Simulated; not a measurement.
# Sn2PW3: a trial structure relaxed, part 2 of 4

Aim: relax a trial structure of Sn2PW3 and see where it ends.

DFT PBE, scalar-relativistic, plane waves, PAW. Earlier steps stand in the parts before.

### 3 A loose first relaxation

input.yaml reads:

```yaml
crystal:
  lattice:
    - [5.82821496, 0.0, 0.0]
    - [-2.91410748, 5.04738221, 0.0]
    - [0.0, 0.0, 5.28133472]
  atoms:
    - { symbol: Sn, position: [0.33333333, 0.66666667, 0.5] }
    - { symbol: Sn, position: [0.66666667, 0.33333333, 0.5] }
    - { symbol: P, position: [0.0, 0.0, 0.0] }
    - { symbol: W, position: [0.48617835, 0.51382165, 0.0] }
    - { symbol: W, position: [0.48617835, 0.97235671, 0.0] }
    - { symbol: W, position: [0.02764329, 0.51382165, 0.0] }
basis:
  ecutwfc: 420
kpoints:
  mp_grid: { grid: [3, 3, 4] }
hamiltonian:
  xc: pbe
scf:
  occupations: { method: gaussian, width: 0.1 }
  lower_state_search: "off"
output:
  forces: true
  stress: true
  eigenvalues: true
relax:
  adjacent_minimum: "off"
  f_tol: 0.04
  max_steps: 70
  cell: { stress_tol: 0.4 }
```

The run is started by

```sh
$ dft run input.yaml --threads 1 --pin off --max-ram 2560MiB --backend cpu --events-out ev --progress --plain --runs-dir out
```

What it wrote:

```text
Warning: RAYON_NUM_THREADS=1 ignored (pool sized by the plan → 1); use --threads N
Engine: dft, aarch64-unknown-linux-gnu
Pseudopotentials: kind: paw
Pseudopotential: Sn, paw, valence charge 14, recommended cutoff 420 eV (normal), Sn.paw
Pseudopotential: P, paw, valence charge 5, recommended cutoff 420 eV (normal), P.paw
Pseudopotential: W, paw, valence charge 14, recommended cutoff 420 eV (normal), W.paw
Functional definition: PBE
  parameter kappa = 0.804
  parameter beta = 0.06672455060314922
  exchange = pbe_x(kappa = kappa, mu = beta*pi^2/3)
  correlation = pbe_c(beta = beta)
Crystal: 6 atoms, lattice volume = 155.362 Å³
Basis set: ecut = 420 eV, 2993 PW (Γ), exchange–correlation on 80×80×72 points (8 copies of the dense FFT grid, shifted against one another)
Bands: 45, of which v1, the nominal top of the filled ones, is band 38 counted from 1 (37 counted from 0)
Symmetry: 12 space group operations
Space group: P-6m2 (ITA 187), of the structure as read, at distance tolerance 5.4e-5 Å
k-points: 9 of 36 (time reversal used)
Non-local potential: Sn, projectors of the file, l = 0: 2, l = 1: 2, l = 2: 2, l = 3: 2
Non-local potential: P, projectors of the file, l = 0: 2, l = 1: 2, l = 2: 2
Non-local potential: W, projectors of the file, l = 0: 3, l = 1: 2, l = 2: 2, l = 3: 1
PAW form: soft (Blöchl's): semilocal exchange-correlation on the pseudo side does not see the compensation charge
PAW one-centre angular grid: Sn, 590 points (default); XC on 64 Gauss nodes
PAW one-centre angular grid: P, 110 points (default); XC on 64 Gauss nodes
PAW one-centre angular grid: W, 590 points (default); XC on 64 Gauss nodes
Initial density: superposition of atomic densities (neutral atoms: chi_scale 0, normalization atom), corrected by the library's trained network
Initial wavefunctions: pseudopotential atomic-orbital guess
Functional: x = pbe(κ = 0.804, μ = 0.2195149727645171), c = pbe(β = 0.06672455060314922)
SCF iter   1: F=—  HF=-43953.195548 eV  |F-HF|=—  |Δ(HF+E_count)|=         —  Δρ=9.73e-3  dr2=1.33e-1  ethr=1.77e-3  ⟨swp⟩=6.3  Hψ=1498  notcnv=0
preconditioner: auto → LDOS  [metal: Δε(μ)=0.086 eV  Ē_g=11.691 eV  σ=0.100 eV  W_gap=0.43  n_scr=28 (ndim 8)  ℏωp=21.3 eV  f_vac=0.056  D(μ)=4.39/eV (n_scr^D=26)  β→1.0]
SCF iter   2: F=—  HF=-43953.182479 eV  |F-HF|=—  |Δ(HF+E_count)|=   1.31e-2  Δρ=2.51e-3  dr2=2.30e-2  ethr=1.78e-4  ⟨swp⟩=2.0  Hψ=647  notcnv=0  defer=9
SCF iter   3: F=—  HF=-43953.179539 eV  |F-HF|=—  |Δ(HF+E_count)|=   2.94e-3  Δρ=8.80e-4  dr2=2.84e-3  ethr=3.07e-5  ⟨swp⟩=2.0  Hψ=670  notcnv=0  defer=9
SCF iter   4: F=—  HF=-43953.178944 eV  |F-HF|=—  |Δ(HF+E_count)|=   5.95e-4  Δρ=1.97e-4  dr2=5.72e-5  ethr=3.79e-6  ⟨swp⟩=2.0  Hψ=704  notcnv=0  defer=9
SCF iter   5: F=—  HF=-43953.178942 eV  |F-HF|=—  |Δ(HF+E_count)|=   2.52e-6  Δρ=5.65e-5  dr2=6.51e-6  ethr=7.62e-8  ⟨swp⟩=2.1  Hψ=680  notcnv=0  defer=5
SCF iter   6: F=—  HF=-43953.178943 eV  |F-HF|=—  |Δ(HF+E_count)|=   1.41e-6  Δρ=1.24e-5  dr2=1.92e-7  ethr=8.68e-9  ⟨swp⟩=2.0  Hψ=585  notcnv=0  defer=5
SCF iter   7: F=-43953.178943 eV  HF=-43953.178943 eV  |F-HF|=4.10e-9  |Δ(HF+E_count)|=   5.76e-8  Δρ=2.79e-6  dr2=1.11e-8  ethr=1.33e-10  ⟨swp⟩=10.3  Hψ=1742  notcnv=0
SCF 1 converged in 7 iterations: F = -43953.178943 eV  dr2 = 1.11e-8
relax step   1: F+E_penalty+E_count = -43953.17894306 eV  Δ(F+E_penalty+E_count) = +0.000e0 eV  max|allowed force component| = 3.671e-1 eV/Å  Δτ_max = 0.0000 Å  P = -18.260 GPa  Ω = 155.362 Å³  (7 SCF iters, dr2 threshold 1.00e-7 eV, accepted)
Crystal: 6 atoms, lattice volume = 135.524 Å³
Basis set: ecut = 420 eV, 2657 PW (Γ), exchange–correlation on 80×80×72 points (8 copies of the dense FFT grid, shifted against one another)
Initial density: handed on by an earlier stage of this run
Initial wavefunctions: those handed on with the density
iter 1 solved again at ethr=4.51e-4 eV; its pass at ethr=3.10e-3 eV (dr2=3.38e-1 eV) is discarded
SCF iter   1: F=—  HF=-43955.057011 eV  |F-HF|=—  |Δ(HF+E_count)|=         —  Δρ=9.39e-3  dr2=3.39e-1  ethr=4.51e-4  ⟨swp⟩=1.0  Hψ=2147  notcnv=0
preconditioner: auto → LDOS  [insulator: Δε(μ)=0.125 eV  Ē_g=12.211 eV  σ=0.100 eV  W_gap=0.55  n_scr=28 (ndim 8)  ℏωp=22.8 eV  f_vac=0.037  D(μ)=4.40/eV (n_scr^D=26)  ε∞_Penn≈4.5  β→1.0]
SCF iter   2: F=—  HF=-43955.009724 eV  |F-HF|=—  |Δ(HF+E_count)|=   4.73e-2  Δρ=6.03e-3  dr2=1.06e-1  ethr=4.51e-4  ⟨swp⟩=2.0  Hψ=608  notcnv=0
SCF iter   3: F=—  HF=-43954.993632 eV  |F-HF|=—  |Δ(HF+E_count)|=   1.61e-2  Δρ=8.21e-4  dr2=1.30e-3  ethr=1.42e-4  ⟨swp⟩=1.9  Hψ=517  notcnv=0
SCF iter   4: F=—  HF=-43954.993833 eV  |F-HF|=—  |Δ(HF+E_count)|=   2.01e-4  Δρ=3.41e-4  dr2=3.07e-4  ethr=1.73e-6  ⟨swp⟩=2.1  Hψ=677  notcnv=0
SCF iter   5: F=—  HF=-43954.993814 eV  |F-HF|=—  |Δ(HF+E_count)|=   1.83e-5  Δρ=1.14e-4  dr2=3.37e-5  ethr=4.10e-7  ⟨swp⟩=2.0  Hψ=664  notcnv=0
SCF iter   6: F=—  HF=-43954.993817 eV  |F-HF|=—  |Δ(HF+E_count)|=   2.24e-6  Δρ=3.15e-5  dr2=2.06e-6  ethr=4.50e-8  ⟨swp⟩=2.0  Hψ=637  notcnv=0
SCF iter   7: F=-43954.993817 eV  HF=-43954.993817 eV  |F-HF|=4.70e-8  |Δ(HF+E_count)|=   7.25e-7  Δρ=7.77e-6  dr2=6.46e-8  ethr=8.00e-10  ⟨swp⟩=8.7  Hψ=1834  notcnv=0
SCF 2 converged in 7 iterations: F = -43954.993817 eV  dr2 = 6.46e-8
relax step   2: F+E_penalty+E_count = -43954.99381729 eV  Δ(F+E_penalty+E_count) = -1.815e0 eV  max|allowed force component| = 1.642e0 eV/Å  Δτ_max = 0.0076 Å  P = -8.820 GPa  Ω = 135.524 Å³  energy of the carried Pulay correction = +4.443e-3 eV  (7 SCF iters, dr2 threshold 6.00e-7 eV, accepted)
Crystal: 6 atoms, lattice volume = 118.448 Å³
Basis set: ecut = 420 eV, 2327 PW (Γ), exchange–correlation on 80×80×72 points (8 copies of the dense FFT grid, shifted against one another)
iter 1 solved again at ethr=9.87e-4 eV; its pass at ethr=3.10e-3 eV (dr2=7.40e-1 eV) is discarded
SCF iter   1: F=—  HF=-43955.769017 eV  |F-HF|=—  |Δ(HF+E_count)|=         —  Δρ=1.85e-2  dr2=7.44e-1  ethr=9.87e-4  ⟨swp⟩=1.0  Hψ=2120  notcnv=0
preconditioner: auto → LDOS  [metal: Δε(μ)=0.087 eV  Ē_g=12.752 eV  σ=0.100 eV  W_gap=0.46  n_scr=26 (ndim 8)  ℏωp=24.4 eV  f_vac=0.029  D(μ)=8.62/eV (n_scr^D=82)  β→1.0]
SCF iter   2: F=—  HF=-43955.638272 eV  |F-HF|=—  |Δ(HF+E_count)|=   1.31e-1  Δρ=1.09e-2  dr2=1.64e-1  ethr=9.87e-4  ⟨swp⟩=3.0  Hψ=764  notcnv=0
SCF iter   3: F=—  HF=-43955.602883 eV  |F-HF|=—  |Δ(HF+E_count)|=   3.54e-2  Δρ=2.69e-3  dr2=2.29e-2  ethr=2.19e-4  ⟨swp⟩=2.0  Hψ=802  notcnv=0  defer=12
SCF iter   4: F=—  HF=-43955.598620 eV  |F-HF|=—  |Δ(HF+E_count)|=   4.26e-3  Δρ=8.66e-4  dr2=2.16e-3  ethr=3.05e-5  ⟨swp⟩=2.0  Hψ=645  notcnv=0  defer=12
SCF iter   5: F=—  HF=-43955.598300 eV  |F-HF|=—  |Δ(HF+E_count)|=   3.20e-4  Δρ=3.02e-4  dr2=1.36e-4  ethr=2.88e-6  ⟨swp⟩=2.0  Hψ=520  notcnv=0  defer=12
SCF iter   6: F=—  HF=-43955.598312 eV  |F-HF|=—  |Δ(HF+E_count)|=   1.22e-5  Δρ=9.51e-5  dr2=1.55e-5  ethr=1.82e-7  ⟨swp⟩=2.0  Hψ=520  notcnv=0  defer=12
SCF iter   7: F=—  HF=-43955.598314 eV  |F-HF|=—  |Δ(HF+E_count)|=   2.24e-6  Δρ=2.71e-5  dr2=1.85e-6  ethr=2.07e-8  ⟨swp⟩=2.0  Hψ=534  notcnv=0  defer=12
SCF iter   8: F=-43955.598314 eV  HF=-43955.598314 eV  |F-HF|=2.46e-7  |Δ(HF+E_count)|=   2.00e-7  Δρ=1.26e-5  dr2=3.11e-7  ethr=8.00e-10  ⟨swp⟩=9.9  Hψ=1805  notcnv=0
SCF 3 converged in 8 iterations: F = -43955.598314 eV  dr2 = 3.11e-7
relax step   3: F+E_penalty+E_count = -43955.59831403 eV  Δ(F+E_penalty+E_count) = -6.045e-1 eV  max|allowed force component| = 1.050e0 eV/Å  Δτ_max = 0.1006 Å  P = +7.660 GPa  Ω = 118.448 Å³  energy of the carried Pulay correction = +8.786e-3 eV  (8 SCF iters, dr2 threshold 6.00e-7 eV, accepted)
Crystal: 6 atoms, lattice volume = 122.359 Å³
Basis set: ecut = 420 eV, 2399 PW (Γ), exchange–correlation on 80×80×72 points (8 copies of the dense FFT grid, shifted against one another)
iter 1 solved again at ethr=9.28e-5 eV; its pass at ethr=3.10e-3 eV (dr2=6.96e-2 eV) is discarded
SCF iter   1: F=—  HF=-43955.851706 eV  |F-HF|=—  |Δ(HF+E_count)|=         —  Δρ=5.90e-3  dr2=7.13e-2  ethr=9.28e-5  ⟨swp⟩=1.4  Hψ=1893  notcnv=0
preconditioner: auto → LDOS  [metal: Δε(μ)=0.034 eV  Ē_g=12.589 eV  σ=0.100 eV  W_gap=0.19  n_scr=26 (ndim 8)  ℏωp=24.0 eV  f_vac=0.039  D(μ)=10.03/eV (n_scr^D=132)  β→1.0]
SCF iter   2: F=—  HF=-43955.837531 eV  |F-HF|=—  |Δ(HF+E_count)|=   1.42e-2  Δρ=3.39e-3  dr2=1.40e-2  ethr=9.28e-5  ⟨swp⟩=2.0  Hψ=710  notcnv=0
SCF iter   3: F=—  HF=-43955.835098 eV  |F-HF|=—  |Δ(HF+E_count)|=   2.43e-3  Δρ=7.98e-4  dr2=1.73e-3  ethr=1.87e-5  ⟨swp⟩=2.0  Hψ=709  notcnv=0
SCF iter   4: F=—  HF=-43955.834787 eV  |F-HF|=—  |Δ(HF+E_count)|=   3.11e-4  Δρ=2.55e-4  dr2=1.59e-4  ethr=2.31e-6  ⟨swp⟩=2.0  Hψ=667  notcnv=0
SCF iter   5: F=—  HF=-43955.834775 eV  |F-HF|=—  |Δ(HF+E_count)|=   1.25e-5  Δρ=8.03e-5  dr2=1.36e-5  ethr=2.13e-7  ⟨swp⟩=2.1  Hψ=553  notcnv=0
SCF iter   6: F=—  HF=-43955.834774 eV  |F-HF|=—  |Δ(HF+E_count)|=   3.95e-7  Δρ=2.74e-5  dr2=1.35e-6  ethr=1.82e-8  ⟨swp⟩=2.0  Hψ=526  notcnv=0
SCF iter   7: F=-43955.834774 eV  HF=-43955.834774 eV  |F-HF|=3.03e-8  |Δ(HF+E_count)|=   1.93e-7  Δρ=6.03e-6  dr2=5.57e-8  ethr=8.00e-10  ⟨swp⟩=7.1  Hψ=1674  notcnv=0
SCF 4 converged in 7 iterations: F = -43955.834774 eV  dr2 = 5.57e-8
relax step   4: F+E_penalty+E_count = -43955.83477443 eV  Δ(F+E_penalty+E_count) = -2.365e-1 eV  max|allowed force component| = 6.418e-3 eV/Å  Δτ_max = 0.0311 Å  P = +0.802 GPa  Ω = 122.359 Å³  energy of the carried Pulay correction = +7.744e-3 eV  (7 SCF iters, dr2 threshold 6.00e-7 eV, accepted)
Crystal: 6 atoms, lattice volume = 122.314 Å³
Basis set: ecut = 420 eV, 2375 PW (Γ), exchange–correlation on 80×80×72 points (8 copies of the dense FFT grid, shifted against one another)
iter 1 solved again at ethr=9.79e-6 eV; its pass at ethr=3.10e-3 eV (dr2=7.34e-3 eV) is discarded
SCF iter   1: F=—  HF=-43955.861082 eV  |F-HF|=—  |Δ(HF+E_count)|=         —  Δρ=2.18e-3  dr2=7.74e-3  ethr=9.79e-6  ⟨swp⟩=2.0  Hψ=2117  notcnv=0
preconditioner: auto → LDOS  [insulator: Δε(μ)=0.130 eV  Ē_g=12.539 eV  σ=0.100 eV  W_gap=0.58  n_scr=26 (ndim 8)  ℏωp=24.0 eV  f_vac=0.037  D(μ)=7.71/eV (n_scr^D=70)  ε∞_Penn≈4.7  β→1.0]
SCF iter   2: F=—  HF=-43955.859538 eV  |F-HF|=—  |Δ(HF+E_count)|=   1.54e-3  Δρ=1.36e-3  dr2=1.61e-3  ethr=9.79e-6  ⟨swp⟩=2.9  Hψ=757  notcnv=0
SCF iter   3: F=—  HF=-43955.859076 eV  |F-HF|=—  |Δ(HF+E_count)|=   4.62e-4  Δρ=2.44e-4  dr2=1.19e-4  ethr=2.15e-6  ⟨swp⟩=2.7  Hψ=760  notcnv=0
SCF iter   4: F=—  HF=-43955.859052 eV  |F-HF|=—  |Δ(HF+E_count)|=   2.42e-5  Δρ=5.70e-5  dr2=9.31e-6  ethr=1.59e-7  ⟨swp⟩=2.4  Hψ=564  notcnv=0
SCF iter   5: F=-43955.859050 eV  HF=-43955.859050 eV  |F-HF|=1.38e-7  |Δ(HF+E_count)|=   1.70e-6  Δρ=1.29e-5  dr2=1.95e-7  ethr=8.00e-10  ⟨swp⟩=5.8  Hψ=1888  notcnv=0
SCF 5 converged in 5 iterations: F = -43955.859050 eV  dr2 = 1.95e-7
relax step   5: F+E_penalty+E_count = -43955.85905011 eV  Δ(F+E_penalty+E_count) = -2.428e-2 eV  max|allowed force component| = 5.543e-3 eV/Å  Δτ_max = 0.0004 Å  P = +0.254 GPa  Ω = 122.314 Å³  energy of the carried Pulay correction = +7.756e-3 eV  (5 SCF iters, dr2 threshold 6.00e-7 eV, accepted)
Crystal: 6 atoms, lattice volume = 122.596 Å³
iter 1 solved again at ethr=3.38e-7 eV; its pass at ethr=3.10e-3 eV (dr2=2.53e-4 eV) is discarded
SCF iter   1: F=—  HF=-43955.859228 eV  |F-HF|=—  |Δ(HF+E_count)|=         —  Δρ=3.04e-4  dr2=2.62e-4  ethr=3.38e-7  ⟨swp⟩=2.9  Hψ=1779  notcnv=0
preconditioner: auto → LDOS  [metal: Δε(μ)=0.107 eV  Ē_g=12.540 eV  σ=0.100 eV  W_gap=0.49  n_scr=26 (ndim 8)  ℏωp=23.9 eV  f_vac=0.037  D(μ)=8.07/eV (n_scr^D=70)  β→1.0]
SCF iter   2: F=—  HF=-43955.859177 eV  |F-HF|=—  |Δ(HF+E_count)|=   5.07e-5  Δρ=1.10e-4  dr2=2.49e-5  ethr=3.38e-7  ⟨swp⟩=2.0  Hψ=533  notcnv=0
SCF iter   3: F=—  HF=-43955.859175 eV  |F-HF|=—  |Δ(HF+E_count)|=   1.60e-6  Δρ=6.05e-5  dr2=1.09e-5  ethr=3.32e-8  ⟨swp⟩=2.0  Hψ=719  notcnv=0
SCF iter   4: F=—  HF=-43955.859172 eV  |F-HF|=—  |Δ(HF+E_count)|=   2.89e-6  Δρ=1.34e-5  dr2=5.02e-7  ethr=1.46e-8  ⟨swp⟩=2.0  Hψ=709  notcnv=0
SCF iter   5: F=-43955.859172 eV  HF=-43955.859172 eV  |F-HF|=7.71e-10  |Δ(HF+E_count)|=   7.94e-8  Δρ=3.15e-6  dr2=9.57e-9  ethr=5.66e-10  ⟨swp⟩=6.2  Hψ=1450  notcnv=0
SCF 6 converged in 5 iterations: F = -43955.859172 eV  dr2 = 9.57e-9
relax step   6: F+E_penalty+E_count = -43955.85917228 eV  Δ(F+E_penalty+E_count) = -1.222e-4 eV  max|allowed force component| = 2.755e-2 eV/Å  Δτ_max = 0.0012 Å  P = -0.076 GPa  Ω = 122.596 Å³  energy of the carried Pulay correction = +7.682e-3 eV  (5 SCF iters, dr2 threshold 4.24e-7 eV, accepted)
Initial wavefunctions: pseudopotential atomic-orbital guess (no wavefunctions were taken with the density)
iter 1 solved again at ethr=6.21e-8 eV; its pass at ethr=3.10e-3 eV (dr2=4.66e-5 eV) is discarded
SCF iter   1: F=—  HF=-43955.853427 eV  |F-HF|=—  |Δ(HF+E_count)|=         —  Δρ=3.19e-4  dr2=1.65e-5  ethr=6.21e-8  ⟨swp⟩=4.3  Hψ=2830  notcnv=0
preconditioner: auto → LDOS  [metal: Δε(μ)=0.110 eV  Ē_g=12.539 eV  σ=0.100 eV  W_gap=0.50  n_scr=26 (ndim 8)  ℏωp=23.9 eV  f_vac=0.037  D(μ)=8.00/eV (n_scr^D=70)  β→1.0]
SCF iter   2: F=—  HF=-43955.853429 eV  |F-HF|=—  |Δ(HF+E_count)|=   1.76e-6  Δρ=4.83e-5  dr2=1.51e-6  ethr=2.20e-8  ⟨swp⟩=2.0  Hψ=743  notcnv=0
SCF iter   3: F=—  HF=-43955.853432 eV  |F-HF|=—  |Δ(HF+E_count)|=   3.37e-6  Δρ=1.52e-5  dr2=2.27e-7  ethr=2.01e-9  ⟨swp⟩=2.3  Hψ=717  notcnv=0
SCF iter   4: F=—  HF=-43955.853432 eV  |F-HF|=—  |Δ(HF+E_count)|=   1.37e-7  Δρ=2.71e-6  dr2=9.16e-9  ethr=3.03e-10  ⟨swp⟩=2.0  Hψ=622  notcnv=0
SCF iter   5: F=-43955.853432 eV  HF=-43955.853432 eV  |F-HF|=7.28e-11  |Δ(HF+E_count)|=   3.70e-9  Δρ=6.11e-7  dr2=3.03e-10  ethr=5.12e-12  ⟨swp⟩=6.2  Hψ=1568  notcnv=0
SCF 7 converged in 5 iterations: F = -43955.853432 eV  dr2 = 3.03e-10
relax step   7: F+E_penalty+E_count = -43955.85343203 eV  Δ(F+E_penalty+E_count) = +5.740e-3 eV  max|allowed force component| = 2.755e-2 eV/Å  Δτ_max = 0.0000 Å  P = -0.097 GPa  Ω = 122.596 Å³  stress off target by 1.13e-1 GPa  SCF on the basis re-selected at this cell (its energy is not comparable with the rows above)  (5 SCF iters)
basis re-selected at this cell: Δ(F+E_penalty+E_count) = +5.740e-3 eV, ΔP = -0.021 GPa vs the last step (what re-selecting the basis moved, of the pressure what is left beyond the Pulay correction that the steps carried, after the strain that the cell walked since its last selection, with what the two solves' SCF thresholds leave and, on support functions, any second-order correction that the steps lacked; it is no measure of the basis error at this ecutwfc). This SCF's stress stands 1.13e-1 GPa from its target on what of the cell is left free (relax.cell.stress_tol is 4.00e-1 GPa) and its largest allowed force component is 2.75e-2 eV/Å (relax.f_tol is 4.00e-2 eV/Å): within both
SCF converged after 5 iterations
Free energy (F): -43955.853432 eV
Harris-Foulkes:  -43955.853432 eV  (|F-HF|=7.28e-11)
Internal energy: -43955.813453 eV  (E = F + TS)
E sigma→0 (E₀):  -43955.833443 eV
Entropy (-TS):   -0.039979 eV (-6.663 meV/atom)
Fermi energy:    14.982203 eV
--- Per-component energies (eV) ---
  E_band       = -594.997717
  E_kinetic    = 1797.831001
  E_local      = -5075.497515  (includes V_loc(G=0)·N_el)
  E_nonlocal   = -25.950207
  E_hartree    = 2390.188874
  E_xc         = -1624.813864
  E_vxc        = -966.682346  (∫ρ·V_xc dr)
  E_paw        = -34537.113429  (= ΣΔE_a)
  E_vpaw       = -1105.075294  (= ΣTr[D̂ρ^β])
  E_aug_tail   = -0.000177  (compensation charges beyond the density's cutoff)
  E_ewald      = -6880.458137
  E_smearing   = -0.039979  (= −TS)
  E_closure    = 0.000000  (closes the sum)
  Σ components = -43955.853432   (vs F -43955.853432, Δ=0.00e0)
--- Forces (eV/Å), atoms counted from 1 ---
  atom   1  Sn     0.00000000    -0.00000000    -0.00000000
  atom   2  Sn     0.00000000     0.00000000     0.00000000
  atom   3  P     -0.00000000     0.00000000     0.00000000
  atom   4  W      0.02385593    -0.01377323     0.00000000
  atom   5  W      0.00000000     0.02754646     0.00000000
  atom   6  W     -0.02385593    -0.01377323    -0.00000000
  max |Σ_I F_I| component: 1.04e-17 eV/Å
--- Stress (GPa, compression-positive) ---
       -0.088862      -0.000000      -0.000000
        0.000000      -0.088862       0.000000
       -0.000000       0.000000      -0.113248
  P = ⅓ Tr σ = -0.0970 GPa (-0.970 kbar)
--- Band table (eV; the first three rows and the last of 9) ---
  k-point 0: bands = ["-59.4376", "-59.3293", "-59.3293", "-24.3718", "-24.0082", "-24.0082", "-23.8198", "-23.6446", "-23.6446", "-23.3596", "-23.0445", "-23.0445", "-6.8979", "-6.8979", "-6.8517", "-6.8193", "-6.8193", "-6.7967", "-6.7967", "-6.7636", "-6.7636", "-6.7119", "2.6130", "4.7479", "9.2586", "9.4595", "9.6189", "10.0043", "10.0043", "11.2412", "11.3776", "11.3776", "11.6450", "11.6450", "12.4583", "12.4583", "14.5374", "15.5444", "15.9721", "15.9721", "16.5372", "16.9060", "16.9060", "17.0183", "17.0183"]
  k-point 1: bands = ["-59.4375", "-59.3293", "-59.3293", "-24.3706", "-24.0083", "-24.0083", "-23.8225", "-23.6442", "-23.6442", "-23.3596", "-23.0447", "-23.0447", "-6.8959", "-6.8959", "-6.8411", "-6.8323", "-6.8323", "-6.7974", "-6.7974", "-6.7577", "-6.7577", "-6.7247", "2.8037", "4.9440", "8.1564", "8.4161", "10.3666", "10.3666", "11.2689", "11.4262", "11.4262", "11.7682", "11.8779", "11.8779", "12.0859", "12.0859", "13.5265", "15.6354", "15.9634", "15.9634", "16.4895", "16.5196", "16.5196", "16.8679", "16.8679"]
  k-point 2: bands = ["-59.4375", "-59.3293", "-59.3293", "-24.3694", "-24.0084", "-24.0084", "-23.8251", "-23.6438", "-23.6438", "-23.3596", "-23.0448", "-23.0448", "-6.8932", "-6.8932", "-6.8461", "-6.8461", "-6.8306", "-6.7981", "-6.7981", "-6.7519", "-6.7519", "-6.7376", "3.0028", "5.2965", "7.4660", "7.6966", "10.6990", "10.6990", "11.3237", "11.5825", "11.5825", "11.6676", "11.6676", "12.6581", "12.6581", "12.8742", "13.9073", "14.3556", "14.3556", "15.6627", "15.9807", "16.0025", "16.0025", "16.4429", "16.7929"]
  k-point 8: bands = ["-59.3841", "-59.3832", "-59.3293", "-23.9000", "-23.8975", "-23.8788", "-23.7357", "-23.7346", "-23.6441", "-23.5212", "-23.5199", "-23.1938", "-6.9682", "-6.8885", "-6.8884", "-6.8541", "-6.8003", "-6.7996", "-6.7439", "-6.7391", "-6.7386", "-6.7185", "3.9501", "6.4573", "6.4597", "8.4221", "8.4233", "9.4875", "10.4977", "10.5043", "12.2426", "12.3107", "12.3119", "12.9276", "12.9364", "13.8337", "14.2534", "14.9420", "14.9448", "15.1995", "15.2030", "15.3103", "15.9801", "17.0432", "18.6137"]
--- Relaxed structure (6 steps of the walk, 6 accepted, 1 SCFs on fresh bases) ---
  F+E_penalty+E_count = -43955.85343203 eV   max|allowed force component| = 2.755e-2 eV/Å   (the final SCF, on the basis selected at the relaxed cell)
  cell:  # Å, volume = 122.5961 Å³
    - [5.393995578005459, -2.4104017650792836e-17, 1.652655405704247e-17]
    - [-2.6969977890027295, 4.671337198453655, -8.263277028521235e-18]
    - [1.4975814100491224e-17, 0.0, 4.865469042863954]
  atoms:
    - { symbol: Sn, position: [0.3333333333333333, 0.6666666666666666, 0.5] }
    - { symbol: Sn, position: [0.6666666666666669, 0.3333333333333333, 0.5] }
    - { symbol: P, position: [-1.635237255496257e-17, -5.951310849191136e-18, -2.4012010588548826e-34] }
    - { symbol: W, position: [0.4999000031087252, 0.5000999968912747, -4.202894000747907e-19] }
    - { symbol: W, position: [0.4999000031087251, 0.9998000062174502, -1.946892901361748e-34] }
    - { symbol: W, position: [0.0001999937825495346, 0.5000999968912747, 4.202894000747911e-19] }
```

Wall time 46 s (1 thread of Arm Neoverse V2, shared host); peak memory 0.39 GiB.

The steps of the relaxation:

| step | E - E(step 1) (eV/cell) | largest force component (eV/Å) | pressure (GPa) | volume (Å³) |
| --- | --- | --- | --- | --- |
| 1 | 0.0000 | 0.3671 | -18.26 | 155.36 |
| 2 | -1.8149 | 1.6418 | -8.82 | 135.52 |
| 3 | -2.4194 | 1.0496 | 7.66 | 118.45 |
| 4 | -2.6558 | 0.0064 | 0.80 | 122.36 |
| 5 | -2.6801 | 0.0055 | 0.25 | 122.31 |
| 6 | -2.6802 | 0.0276 | -0.08 | 122.60 |
| 7 | -2.6745 | 0.0275 | -0.10 | 122.60 |

Step 1 is the start. Step 7 repeats the geometry before it on a plane-wave basis chosen anew for that cell, so its energy need not be comparable with the rows above.

|  | before | after | change |
| --- | --- | --- | --- |
| a (Å) | 5.828 | 5.394 | -7.5 % |
| b (Å) | 5.828 | 5.394 | -7.5 % |
| c (Å) | 5.281 | 4.865 | -7.9 % |
| volume (Å³/atom) | 25.89 | 20.43 | -21.1 % |
| shortest distance (Å) | 2.672 | 2.695 | +0.9 % |
| space group (0.01 Å) | P-6m2 | P6/mmm | changed |

The run keeps the 12 symmetry operations of the start, so it could not have lowered the symmetry.

[end of part 2 of 4]
